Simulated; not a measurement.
# NbInS4: what a guessed cell relaxes into, part 2 of 3

Where does this trial cell of NbInS4 go when cell and atoms are let free?

DFT PBE, scalar-relativistic, plane waves, PAW. Earlier steps stand in the parts before.

## Step 3: A loose first relaxation

input.yaml, as its differences from that of step 2:

```diff
@@ -25 +25,9 @@
   eigenvalues: true
+  populations: true
+magnetization:
+  spin_polarized: true
+relax:
+  adjacent_minimum: "off"
+  f_tol: 0.04
+  max_steps: 70
+  cell: { stress_tol: 0.4 }
```

Run with:

```bash
$ dft run input.yaml --threads 1 --pin off --max-ram 2560MiB --backend cpu --events-out ev --progress --plain --runs-dir out
```

Output:

```text
Warning: RAYON_NUM_THREADS=1 ignored (pool sized by the plan → 1); use --threads N
band count auto-derived: 33 (N_el = 50.0; filled up to band 25; 31 by the electrons, moments and atoms)
Engine: dft, x86_64-unknown-linux-gnu
[... 5 set-up lines as earlier in the session ...]
  parameter kappa = 0.804
  parameter beta = 0.06672455060314922
  exchange = pbe_x(kappa = kappa, mu = beta*pi^2/3)
  correlation = pbe_c(beta = beta)
Crystal: 6 atoms, lattice volume = 128.899 Å³
Basis set: ecut = 420 eV, 2565 PW (Γ), exchange–correlation on 80×80×80 points (8 copies of the dense FFT grid, shifted against one another)
Bands: 33, of which v1, the nominal top of the filled ones, is band 25 counted from 1 (24 counted from 0)
[... 1 set-up line as earlier in the session ...]
Space group: F-43m (ITA 216), of the structure as read, at distance tolerance 5.1e-5 Å
k-points: 8 of 64 (time reversal used)
Non-local potential: Nb, projectors of the file, l = 0: 3, l = 1: 2, l = 2: 2, l = 3: 1
Non-local potential: In, projectors of the file, l = 0: 2, l = 1: 2, l = 2: 2, l = 3: 2
Non-local potential: S, projectors of the file, l = 0: 2, l = 1: 2, l = 2: 2
PAW form: soft (Blöchl's): semilocal exchange-correlation on the pseudo side does not see the compensation charge
PAW one-centre angular grid: Nb, 590 points (default); XC on 64 Gauss nodes
PAW one-centre angular grid: In, 590 points (default); XC on 64 Gauss nodes
PAW one-centre angular grid: S, 110 points (default); XC on 64 Gauss nodes
Initial density: superposition of atomic densities (chi_scale 0.1, normalization cell, long waves kept (reshape's long-wave potential 0.01 eV rms))
Initial wavefunctions: pseudopotential atomic-orbital guess
Functional: x = pbe(κ = 0.804, μ = 0.2195149727645171), c = pbe(β = 0.06672455060314922)
SCF iter   1: F=—  HF=-13753.443257 eV  |F-HF|=—  |Δ(HF+E_count)|=         —  Δρ=2.29e-2 (↑2.29e-2 ↓2.29e-2)  dr2=7.46e0  dr2_m=0.00e0  M=0.000 μB ∫|m|=0.000 μB  β_m=0.30  ethr=3.10e-3  ⟨swp⟩=6.2  Hψ=1110  notcnv=0
preconditioner: auto → Kerker (q_TF=auto, 2.330 Å⁻¹)  [metal: Δε(μ)=0.024 eV  Ē_g=8.983 eV  σ=0.100 eV  W_gap=0.13  n_scr=26 (ndim 8)  ℏωp=21.2 eV  f_vac=0.000  D(μ)=10.67/eV (n_scr^D=136)]
spin=Collinear: Kerker preconditioning applied to the charge; magnetization (m = ρ↑ − ρ↓) channel mixes plain (no charge-response kernel on spin).
SCF iter   2: F=—  HF=-13752.877129 eV  |F-HF|=—  |Δ(HF+E_count)|=   5.66e-1  Δρ=1.20e-2 (↑1.20e-2 ↓1.20e-2)  dr2=1.55e0  dr2_m=0.00e0  M=0.000 μB ∫|m|=0.000 μB  β_m=0.30  ethr=3.10e-3  ⟨swp⟩=2.0  Hψ=369  notcnv=0  defer=13
SCF iter   3: F=—  HF=-13747.515407 eV  |F-HF|=—  |Δ(HF+E_count)|=    5.36e0  Δρ=6.04e-2 (↑6.04e-2 ↓5.02e-2)  dr2=2.71e0  dr2_m=3.44e0  M=8.279 μB ∫|m|=8.282 μB  ethr=3.09e-3  ⟨swp⟩=2.0  Hψ=293  notcnv=0  defer=13
Mixer restart at iter 3: flushing history
SCF iter   4: F=—  HF=-13752.129083 eV  |F-HF|=—  |Δ(HF+E_count)|=         —  Δρ=2.56e-2 (↑2.56e-2 ↓2.09e-2)  dr2=1.82e0  dr2_m=4.97e-1  M=4.540 μB ∫|m|=4.553 μB  β_m=0.30  ethr=3.09e-3  ⟨swp⟩=4.1  Hψ=1215  notcnv=0  defer=10
SCF iter   5: F=—  HF=-13752.324406 eV  |F-HF|=—  |Δ(HF+E_count)|=   1.95e-1  Δρ=2.41e-2 (↑2.41e-2 ↓2.12e-2)  dr2=4.41e-1  dr2_m=5.62e-1  M=3.421 μB ∫|m|=3.434 μB  β_m=0.42  ethr=3.09e-3  ⟨swp⟩=2.3  Hψ=745  notcnv=0  defer=12
SCF iter   6: F=—  HF=-13752.598741 eV  |F-HF|=—  |Δ(HF+E_count)|=   2.74e-1  Δρ=1.50e-2 (↑1.50e-2 ↓1.38e-2)  dr2=1.15e-1  dr2_m=2.31e-1  M=3.226 μB ∫|m|=3.243 μB  β_m=0.52  ethr=8.82e-4  ⟨swp⟩=2.0  Hψ=639  notcnv=0  defer=16
SCF iter   7: F=—  HF=-13752.843518 eV  |F-HF|=—  |Δ(HF+E_count)|=   2.45e-1  Δρ=6.81e-3 (↑6.81e-3 ↓5.22e-3)  dr2=8.08e-2  dr2_m=3.75e-2  M=2.716 μB ∫|m|=3.193 μB  β_m=0.86  ethr=2.30e-4  ⟨swp⟩=2.1  Hψ=865  notcnv=0  defer=16
SCF iter   8: F=—  HF=-13752.882303 eV  |F-HF|=—  |Δ(HF+E_count)|=   3.88e-2  Δρ=2.65e-3 (↑2.65e-3 ↓1.37e-3)  dr2=2.31e-2  dr2_m=3.20e-3  M=2.505 μB ∫|m|=3.359 μB  β_m=0.93  ethr=1.62e-4  ⟨swp⟩=2.2  Hψ=824  notcnv=0  defer=16
SCF iter   9: F=—  HF=-13752.882560 eV  |F-HF|=—  |Δ(HF+E_count)|=   2.58e-4  Δρ=4.77e-4 (↑4.77e-4 ↓2.47e-4)  dr2=3.21e-4  dr2_m=1.39e-4  M=2.524 μB ∫|m|=3.339 μB  β_m=0.96  ethr=4.62e-5  ⟨swp⟩=1.6  Hψ=571  notcnv=0  defer=16
SCF iter  10: F=—  HF=-13752.882734 eV  |F-HF|=—  |Δ(HF+E_count)|=   1.74e-4  Δρ=2.03e-4 (↑2.03e-4 ↓8.94e-5)  dr2=8.90e-5  dr2_m=2.10e-5  M=2.526 μB ∫|m|=3.346 μB  β_m=0.98  ethr=6.42e-7  ⟨swp⟩=2.6  Hψ=806  notcnv=0  defer=16
SCF iter  11: F=—  HF=-13752.882763 eV  |F-HF|=—  |Δ(HF+E_count)|=   2.91e-5  Δρ=2.97e-5 (↑2.44e-5 ↓2.97e-5)  dr2=1.59e-6  dr2_m=6.02e-7  M=2.521 μB ∫|m|=3.352 μB  β_m=0.99  ethr=1.78e-7  ⟨swp⟩=2.4  Hψ=812  notcnv=0  defer=16
SCF iter  12: F=—  HF=-13752.882765 eV  |F-HF|=—  |Δ(HF+E_count)|=   1.25e-6  Δρ=8.04e-6 (↑8.04e-6 ↓7.60e-6)  dr2=2.34e-7  dr2_m=4.06e-8  M=2.522 μB ∫|m|=3.351 μB  β_m=1.00  ethr=3.19e-9  ⟨swp⟩=2.0  Hψ=844  notcnv=0  defer=16
iter 13 did not close the SCF: its close was put off for a magnetic moment that had not settled (scf_convergence_deferred on its scf_iter line)
SCF iter  13: F=-13752.882765 eV  HF=-13752.882765 eV  |F-HF|=9.28e-10  |Δ(HF+E_count)|=   6.69e-8  Δρ=2.12e-6 (↑1.96e-6 ↓2.12e-6)  dr2=6.69e-9  dr2_m=4.00e-9  M=2.522 μB ∫|m|=3.351 μB  β_m=1.00  ethr=2.00e-10  ⟨swp⟩=8.0  Hψ=2092  notcnv=0
SCF iter  14: F=-13752.882765 eV  HF=-13752.882765 eV  |F-HF|=1.20e-10  |Δ(HF+E_count)|=   5.67e-9  Δρ=4.38e-7 (↑4.38e-7 ↓2.46e-7)  dr2=4.23e-10  dr2_m=8.81e-11  M=2.522 μB ∫|m|=3.351 μB  ethr=1.34e-11  ⟨swp⟩=1.1  Hψ=1431  notcnv=0
SCF 1 converged in 14 iterations: F = -13752.882765 eV  dr2 = 4.23e-10
relax step   1: F+E_penalty+E_count = -13752.88276475 eV  Δ(F+E_penalty+E_count) = +0.000e0 eV  max|allowed force component| = 1.882e-2 eV/Å  Δτ_max = 0.0000 Å  P = -6.839 GPa  Ω = 128.899 Å³  (14 SCF iters, dr2 threshold 1.00e-7 eV, accepted)
Crystal: 6 atoms, lattice volume = 110.816 Å³
Basis set: ecut = 420 eV, 2109 PW (Γ), exchange–correlation on 80×80×80 points (8 copies of the dense FFT grid, shifted against one another)
Initial density: handed on by an earlier stage of this run
Initial wavefunctions: those handed on with the density
iter 1 solved again at ethr=8.16e-4 eV; its pass at ethr=3.10e-3 eV (dr2=4.08e-1 eV) is discarded
SCF iter   1: F=—  HF=-13753.343662 eV  |F-HF|=—  |Δ(HF+E_count)|=         —  Δρ=6.86e-3 (↑4.60e-3 ↓6.86e-3)  dr2=4.06e-1  dr2_m=1.07e-2  M=2.138 μB ∫|m|=2.765 μB  β_m=0.30  ethr=8.16e-4  ⟨swp⟩=1.0  Hψ=2600  notcnv=0
preconditioner: auto → Kerker (q_TF=auto, 2.389 Å⁻¹)  [metal: Δε(μ)=0.068 eV  Ē_g=9.552 eV  σ=0.100 eV  W_gap=0.33  n_scr=26 (ndim 8)  ℏωp=22.9 eV  f_vac=0.000  D(μ)=5.07/eV (n_scr^D=58)]
spin=Collinear: Kerker preconditioning applied to the charge; magnetization (m = ρ↑ − ρ↓) channel mixes plain (no charge-response kernel on spin).
SCF iter   2: F=—  HF=-13753.312869 eV  |F-HF|=—  |Δ(HF+E_count)|=   3.08e-2  Δρ=4.40e-3 (↑4.40e-3 ↓3.43e-3)  dr2=4.33e-2  dr2_m=1.22e-2  M=2.138 μB ∫|m|=2.695 μB  β_m=0.36  ethr=8.11e-4  ⟨swp⟩=1.0  Hψ=528  notcnv=0
SCF iter   3: F=—  HF=-13753.311192 eV  |F-HF|=—  |Δ(HF+E_count)|=   1.68e-3  Δρ=2.95e-3 (↑2.95e-3 ↓2.24e-3)  dr2=1.96e-2  dr2_m=5.20e-3  M=2.126 μB ∫|m|=2.667 μB  β_m=0.32  ethr=8.67e-5  ⟨swp⟩=1.1  Hψ=529  notcnv=0
SCF iter   4: F=—  HF=-13753.309959 eV  |F-HF|=—  |Δ(HF+E_count)|=   1.23e-3  Δρ=1.52e-3 (↑1.52e-3 ↓1.14e-3)  dr2=5.31e-3  dr2_m=1.26e-3  M=2.108 μB ∫|m|=2.630 μB  β_m=0.72  ethr=3.92e-5  ⟨swp⟩=1.3  Hψ=534  notcnv=0
SCF iter   5: F=—  HF=-13753.309872 eV  |F-HF|=—  |Δ(HF+E_count)|=   8.72e-5  Δρ=2.06e-4 (↑2.06e-4 ↓1.46e-4)  dr2=3.34e-5  dr2_m=2.71e-5  M=2.067 μB ∫|m|=2.565 μB  β_m=0.86  ethr=1.06e-5  ⟨swp⟩=2.4  Hψ=821  notcnv=0
SCF iter   6: F=—  HF=-13753.309940 eV  |F-HF|=—  |Δ(HF+E_count)|=   6.78e-5  Δρ=1.33e-4 (↑1.33e-4 ↓9.08e-5)  dr2=1.29e-5  dr2_m=1.18e-5  M=2.058 μB ∫|m|=2.552 μB  β_m=0.93  ethr=6.67e-8  ⟨swp⟩=2.1  Hψ=870  notcnv=0
SCF iter   7: F=—  HF=-13753.309980 eV  |F-HF|=—  |Δ(HF+E_count)|=   4.06e-5  Δρ=4.26e-5 (↑4.26e-5 ↓2.99e-5)  dr2=9.39e-7  dr2_m=1.18e-6  M=2.044 μB ∫|m|=2.534 μB  β_m=0.96  ethr=2.58e-8  ⟨swp⟩=2.0  Hψ=937  notcnv=0
SCF iter   8: F=-13753.309983 eV  HF=-13753.309983 eV  |F-HF|=3.05e-9  |Δ(HF+E_count)|=   2.51e-6  Δρ=4.93e-6 (↑4.72e-6 ↓4.93e-6)  dr2=5.68e-8  dr2_m=5.65e-9  M=2.040 μB ∫|m|=2.529 μB  ethr=1.20e-9  ⟨swp⟩=6.3  Hψ=2291  notcnv=0
SCF 2 converged in 8 iterations: F = -13753.309983 eV  dr2 = 5.68e-8
relax step   2: F+E_penalty+E_count = -13753.30998293 eV  Δ(F+E_penalty+E_count) = -4.272e-1 eV  max|allowed force component| = 7.743e-2 eV/Å  Δτ_max = 0.0101 Å  P = +0.108 GPa  Ω = 110.816 Å³  energy of the carried Pulay correction = +1.932e-3 eV  (8 SCF iters, dr2 threshold 6.00e-7 eV, accepted)
Crystal: 6 atoms, lattice volume = 111.011 Å³
iter 1 solved again at ethr=1.43e-6 eV; its pass at ethr=3.10e-3 eV (dr2=7.17e-4 eV) is discarded
SCF iter   1: F=—  HF=-13753.313271 eV  |F-HF|=—  |Δ(HF+E_count)|=         —  Δρ=3.99e-4 (↑3.99e-4 ↓2.80e-4)  dr2=6.46e-4  dr2_m=5.82e-5  M=2.020 μB ∫|m|=2.518 μB  β_m=0.30  ethr=1.43e-6  ⟨swp⟩=2.6  Hψ=2265  notcnv=0
preconditioner: auto → Kerker (q_TF=auto, 2.389 Å⁻¹)  [metal: Δε(μ)=0.017 eV  Ē_g=9.493 eV  σ=0.100 eV  W_gap=0.09  n_scr=26 (ndim 8)  ℏωp=22.8 eV  f_vac=0.000  D(μ)=5.48/eV (n_scr^D=58)]
spin=Collinear: Kerker preconditioning applied to the charge; magnetization (m = ρ↑ − ρ↓) channel mixes plain (no charge-response kernel on spin).
SCF iter   2: F=—  HF=-13753.313250 eV  |F-HF|=—  |Δ(HF+E_count)|=   2.15e-5  Δρ=2.46e-4 (↑2.46e-4 ↓2.22e-4)  dr2=1.95e-4  dr2_m=3.07e-5  M=2.016 μB ∫|m|=2.517 μB  β_m=0.45  ethr=1.29e-6  ⟨swp⟩=1.1  Hψ=529  notcnv=0
SCF iter   3: F=—  HF=-13753.313265 eV  |F-HF|=—  |Δ(HF+E_count)|=   1.54e-5  Δρ=2.15e-4 (↑2.15e-4 ↓1.31e-4)  dr2=1.18e-4  dr2_m=2.06e-5  M=2.009 μB ∫|m|=2.510 μB  β_m=0.47  ethr=3.91e-7  ⟨swp⟩=2.1  Hψ=769  notcnv=0
SCF iter   4: F=—  HF=-13753.313284 eV  |F-HF|=—  |Δ(HF+E_count)|=   1.88e-5  Δρ=8.33e-5 (↑8.33e-5 ↓7.12e-5)  dr2=3.54e-6  dr2_m=4.97e-6  M=2.000 μB ∫|m|=2.502 μB  β_m=0.76  ethr=2.35e-7  ⟨swp⟩=2.0  Hψ=710  notcnv=0
SCF iter   5: F=—  HF=-13753.313298 eV  |F-HF|=—  |Δ(HF+E_count)|=   1.45e-5  Δρ=2.89e-5 (↑2.89e-5 ↓2.30e-5)  dr2=9.23e-7  dr2_m=5.76e-7  M=1.992 μB ∫|m|=2.492 μB  β_m=0.88  ethr=7.09e-9  ⟨swp⟩=2.0  Hψ=934  notcnv=0
iter 6 did not close the SCF: its close was put off for a magnetic moment that had not settled (scf_convergence_deferred on its scf_iter line)
SCF iter   6: F=-13753.313300 eV  HF=-13753.313300 eV  |F-HF|=7.12e-8  |Δ(HF+E_count)|=   1.23e-6  Δρ=9.91e-6 (↑9.82e-6 ↓9.91e-6)  dr2=1.23e-7  dr2_m=6.98e-8  M=1.990 μB ∫|m|=2.489 μB  β_m=0.94  ethr=7.49e-10  ⟨swp⟩=5.6  Hψ=2128  notcnv=0
SCF iter   7: F=-13753.313300 eV  HF=-13753.313300 eV  |F-HF|=5.30e-9  |Δ(HF+E_count)|=   2.45e-7  Δρ=2.61e-6 (↑2.61e-6 ↓2.54e-6)  dr2=1.39e-8  dr2_m=4.25e-9  M=1.989 μB ∫|m|=2.488 μB  ethr=2.46e-10  ⟨swp⟩=2.0  Hψ=1761  notcnv=0
SCF 3 converged in 7 iterations: F = -13753.313300 eV  dr2 = 1.39e-8
relax step   3: F+E_penalty+E_count = -13753.31329978 eV  Δ(F+E_penalty+E_count) = -3.317e-3 eV  max|allowed force component| = 9.961e-3 eV/Å  Δτ_max = 0.0116 Å  P = -0.096 GPa  Ω = 111.011 Å³  energy of the carried Pulay correction = +1.910e-3 eV  (7 SCF iters, dr2 threshold 3.75e-7 eV, accepted)
Initial wavefunctions: pseudopotential atomic-orbital guess (no wavefunctions were taken with the density)
iter 1 solved again at ethr=2.22e-7 eV; its pass at ethr=3.10e-3 eV (dr2=1.11e-4 eV) is discarded
SCF iter   1: F=—  HF=-13753.311595 eV  |F-HF|=—  |Δ(HF+E_count)|=         —  Δρ=7.82e-5 (↑7.14e-5 ↓7.82e-5)  dr2=3.86e-6  dr2_m=9.83e-8  M=1.989 μB ∫|m|=2.488 μB  β_m=0.30  ethr=2.22e-7  ⟨swp⟩=2.9  Hψ=3566  notcnv=0
preconditioner: auto → Kerker (q_TF=auto, 2.389 Å⁻¹)  [metal: Δε(μ)=0.028 eV  Ē_g=9.487 eV  σ=0.100 eV  W_gap=0.16  n_scr=26 (ndim 8)  ℏωp=22.8 eV  f_vac=0.000  D(μ)=5.35/eV (n_scr^D=58)]
spin=Collinear: Kerker preconditioning applied to the charge; magnetization (m = ρ↑ − ρ↓) channel mixes plain (no charge-response kernel on spin).
SCF iter   2: F=—  HF=-13753.311600 eV  |F-HF|=—  |Δ(HF+E_count)|=   4.75e-6  Δρ=5.45e-5 (↑4.95e-5 ↓5.45e-5)  dr2=1.71e-6  dr2_m=5.22e-8  M=1.989 μB ∫|m|=2.488 μB  β_m=0.56  ethr=7.71e-9  ⟨swp⟩=2.0  Hψ=694  notcnv=0
SCF iter   3: F=—  HF=-13753.311602 eV  |F-HF|=—  |Δ(HF+E_count)|=   1.72e-6  Δρ=1.00e-5 (↑9.20e-6 ↓1.00e-5)  dr2=1.16e-7  dr2_m=7.21e-9  M=1.989 μB ∫|m|=2.488 μB  β_m=0.78  ethr=3.42e-9  ⟨swp⟩=2.1  Hψ=814  notcnv=0
SCF iter   4: F=—  HF=-13753.311602 eV  |F-HF|=—  |Δ(HF+E_count)|=   7.08e-8  Δρ=2.67e-6 (↑2.67e-6 ↓1.90e-6)  dr2=3.98e-9  dr2_m=4.62e-9  M=1.989 μB ∫|m|=2.487 μB  β_m=0.89  ethr=2.32e-10  ⟨swp⟩=2.0  Hψ=830  notcnv=0
SCF iter   5: F=—  HF=-13753.311602 eV  |F-HF|=—  |Δ(HF+E_count)|=   7.40e-9  Δρ=1.77e-6 (↑8.08e-7 ↓1.77e-6)  dr2=6.61e-9  dr2_m=1.39e-9  M=1.988 μB ∫|m|=2.487 μB  β_m=0.94  ethr=7.68e-12  ⟨swp⟩=4.2  Hψ=1530  notcnv=0
SCF iter   6: F=—  HF=-13753.311602 eV  |F-HF|=—  |Δ(HF+E_count)|=   4.22e-9  Δρ=2.23e-6 (↑2.23e-6 ↓6.25e-7)  dr2=1.10e-8  dr2_m=1.78e-9  M=1.988 μB ∫|m|=2.487 μB  β_m=0.97  ethr=7.95e-12  ⟨swp⟩=2.0  Hψ=813  notcnv=0
SCF iter   7: F=-13753.311602 eV  HF=-13753.311602 eV  |F-HF|=7.09e-11  |Δ(HF+E_count)|=   2.38e-9  Δρ=4.44e-7 (↑4.44e-7 ↓2.94e-7)  dr2=2.29e-10  dr2_m=1.21e-10  M=1.988 μB ∫|m|=2.487 μB  ethr=7.68e-12  ⟨swp⟩=1.7  Hψ=1609  notcnv=0
SCF 4 converged in 7 iterations: F = -13753.311602 eV  dr2 = 2.29e-10
relax step   4: F+E_penalty+E_count = -13753.31160198 eV  Δ(F+E_penalty+E_count) = +1.698e-3 eV  max|allowed force component| = 1.006e-2 eV/Å  Δτ_max = 0.0000 Å  P = -0.102 GPa  Ω = 111.011 Å³  stress off target by 1.02e-1 GPa  SCF on the basis re-selected at this cell (its energy is not comparable with the rows above)  (7 SCF iters)
basis re-selected at this cell: Δ(F+E_penalty+E_count) = +1.698e-3 eV, ΔP = -0.006 GPa vs the last step (what re-selecting the basis moved, of the pressure what is left beyond the Pulay correction that the steps carried, after the strain that the cell walked since its last selection, with what the two solves' SCF thresholds leave and, on support functions, any second-order correction that the steps lacked; it is no measure of the basis error at this ecutwfc). This SCF's stress stands 1.02e-1 GPa from its target on what of the cell is left free (relax.cell.stress_tol is 4.00e-1 GPa) and its largest allowed force component is 1.01e-2 eV/Å (relax.f_tol is 4.00e-2 eV/Å): within both
SCF converged after 7 iterations
Magnetization: 1.9883 μB (25.9941 up, 24.0059 down)
Absolute magnetization: 2.4830 μB (∫|ρ↑−ρ↓|, with the PAW one-centre terms)
Spin contamination: 0.2028 ħ² per cell (⟨S²⟩ above its minimum at these occupations)
Per-site moments (μB) at R_I (Å): [(1.6751382875599317, 1.3038630089686185), (0.03573670660706917, 1.305523750254178), (-0.03499336634055739, 1.1048494237821458), (-0.03499336634055756, 1.104849423782146), (-0.0349933663405576, 1.104849423782146), (-0.03499336634055755, 1.1048494237821458)]
Free energy (F): -13753.311602 eV
Harris-Foulkes:  -13753.311602 eV  (|F-HF|=7.09e-11)
Internal energy: -13753.284842 eV  (E = F + TS)
E sigma→0 (E₀):  -13753.298222 eV
Entropy (-TS):   -0.026760 eV (-4.460 meV/atom)
Fermi energy:    11.029032 eV
--- Per-component energies (eV) ---
  E_band       = -87.248787
  E_kinetic    = 1050.851851
  E_local      = -2235.255400  (includes V_loc(G=0)·N_el)
  E_nonlocal   = 607.406902
  E_hartree    = 785.558454
  E_xc         = -774.701833
  E_vxc        = -655.901516  (∫ρ·V_xc dr)
  E_paw        = -9626.297844  (= ΣΔE_a)
  E_vpaw       = -425.467625  (= ΣTr[D̂ρ^β])
  E_aug_tail   = 0.000041  (compensation charges beyond the density's cutoff)
  E_ewald      = -3560.847012
  E_smearing   = -0.026760  (= −TS)
  E_closure    = 0.000000  (closes the sum)
  Σ components = -13753.311602   (vs F -13753.311602, Δ=0.00e0)
--- Forces (eV/Å), atoms counted from 1 ---
  atom   1  Nb     0.00000000     0.00000000    -0.00000000
  atom   2  In     0.00000000    -0.00000000     0.00000000
  atom   3  S     -0.01005791     0.01005791     0.01005791
  atom   4  S     -0.01005791    -0.01005791    -0.01005791
  atom   5  S      0.01005791    -0.01005791     0.01005791
  atom   6  S      0.01005791     0.01005791    -0.01005791
  max |Σ_I F_I| component: 4.68e-17 eV/Å
--- Stress (GPa, compression-positive) ---
       -0.102037       0.000000       0.000000
        0.000000      -0.102037       0.000000
        0.000000       0.000000      -0.102037
  P = ⅓ Tr σ = -0.1020 GPa (-1.020 kbar)
--- Band table (eV; the first three rows and the last of 16) ---
  k-point 0 ↑: bands = ["-45.2955", "-21.3973", "-21.3973", "-21.3973", "-5.2576", "-3.5446", "-3.5446", "-3.5446", "-3.5148", "-3.5148", "-0.9724", "-0.9724", "-0.9724", "2.6643", "4.7642", "4.7642", "4.7642", "6.0915", "6.0915", "6.4333", "10.3176", "10.3176", "10.3176", "11.7399", "11.7399", "11.7399", "11.8528", "11.8528", "12.5708", "12.5708", "12.5708", "13.0445", "13.0445"]
  k-point 1 ↑: bands = ["-45.2955", "-21.3982", "-21.3974", "-21.3974", "-4.9586", "-3.5479", "-3.5469", "-3.5469", "-3.5170", "-3.5170", "-1.9068", "-1.0253", "-1.0253", "3.3894", "4.7097", "5.0634", "5.0634", "6.3570", "6.3570", "7.6451", "9.5803", "9.5803", "9.6671", "11.0425", "11.1271", "11.1271", "11.4824", "11.4824", "11.7780", "12.4739", "12.8474", "12.8474", "13.9411"]
  k-point 2 ↑: bands = ["-45.2955", "-21.3992", "-21.3975", "-21.3975", "-4.4899", "-3.5569", "-3.5520", "-3.5520", "-3.5161", "-3.5161", "-2.8077", "-1.0761", "-1.0761", "3.3397", "5.2889", "5.2889", "6.0886", "7.2942", "7.2942", "8.0964", "8.0964", "8.2197", "8.3058", "10.7005", "10.7005", "11.3395", "11.4596", "11.4596", "11.8171", "12.1668", "12.9058", "12.9058", "14.8933"]
  k-point 7 ↓: bands = ["-44.2488", "-20.2008", "-20.2004", "-20.1999", "-4.0026", "-3.8679", "-3.5258", "-3.5151", "-3.5077", "-3.2754", "-3.2439", "-1.3867", "-1.3465", "4.3510", "5.2894", "5.4494", "5.5610", "7.5843", "7.6100", "7.9633", "8.0030", "9.7494", "9.9999", "10.3009", "10.9970", "11.0142", "11.4737", "11.9501", "12.4155", "12.8598", "13.2052", "14.4427", "14.6678"]
--- Relaxed structure (3 steps of the walk, 3 accepted, 1 SCFs on fresh bases) ---
  F+E_penalty+E_count = -13753.31160198 eV   max|allowed force component| = 1.006e-2 eV/Å   (the final SCF, on the basis selected at the relaxed cell)
  cell:  # Å, volume = 111.0110 Å³
    - [-4.483927388948119e-33, 3.8145678117013597, 3.8145678117013597]
    - [3.81456781170136, -2.343871135131971e-33, 3.8145678117013597]
    - [3.81456781170136, 3.8145678117013597, -6.82779852408009e-33]
  atoms:
    - { symbol: Nb, position: [-2.163355847189529e-19, 7.211158584611342e-20, 3.605568952547984e-20] }
    - { symbol: In, position: [0.7500000000000001, 0.7499999999999999, 0.75] }
    - { symbol: S, position: [0.8776253856692633, 0.3741248714435789, 0.37412487144357887] }
    - { symbol: S, position: [0.3741248714435789, 0.3741248714435789, 0.3741248714435789] }
    - { symbol: S, position: [0.3741248714435789, 0.8776253856692633, 0.37412487144357887] }
    - { symbol: S, position: [0.3741248714435789, 0.3741248714435789, 0.8776253856692633] }
--- Löwdin populations: 6 sites ---
  site symbol       q [e]    m [muB]
     0     Nb     12.4988     2.0494
     1     In     12.9839     0.0674
     2      S      6.0329    -0.0421
     3      S      6.0329    -0.0421
     4      S      6.0329    -0.0421
     5      S      6.0329    -0.0421
  spilling = 0.007712 (of n_electrons = 50.000000)
```

It took 27 s on 1 thread of Intel Xeon at 2.70GHz, shared host; peak memory 0.44 GiB.

Step by step:

```csv
step,energy from step 1 (eV/cell),largest force component (eV/Å),pressure (GPa),volume (Å³)
1,0.0000,0.0188,-6.84,128.90
2,-0.4272,0.0774,0.11,110.82
3,-0.4305,0.0100,-0.10,111.01
4,-0.4288,0.0101,-0.10,111.01
```

Step 1 is the start. Step 4 repeats the geometry before it on a plane-wave basis chosen anew for that cell, so its energy need not be comparable with the rows above.

Lengths and angles in the start's conventional setting:

|  | before | after | change |
| --- | --- | --- | --- |
| a (Å) | 8.019 | 7.629 | -4.9 % |
| b (Å) | 8.019 | 7.629 | -4.9 % |
| c (Å) | 8.019 | 7.629 | -4.9 % |
| volume (Å³/atom) | 21.48 | 18.50 | -13.9 % |
| shortest distance (Å) | 2.818 | 2.678 | -4.9 % |
| space group (0.01 Å) | F-43m | F-43m | same |

The run keeps the 24 symmetry operations of the start, so it could not have lowered the symmetry.

Per atom:

| atom | moment in the atom's sphere (μB) | Löwdin electrons |
| --- | --- | --- |
| Nb1 | 1.68 | 12.50 |
| In2 | 0.04 | 12.98 |
| S3 | -0.03 | 6.03 |
| S4 | -0.03 | 6.03 |
| S5 | -0.03 | 6.03 |
| S6 | -0.03 | 6.03 |

The Löwdin counts miss 0.39 of the 50 electrons, which the atomic orbitals do not span, so they are no charges.

(Part 2 of 3 ends here.)
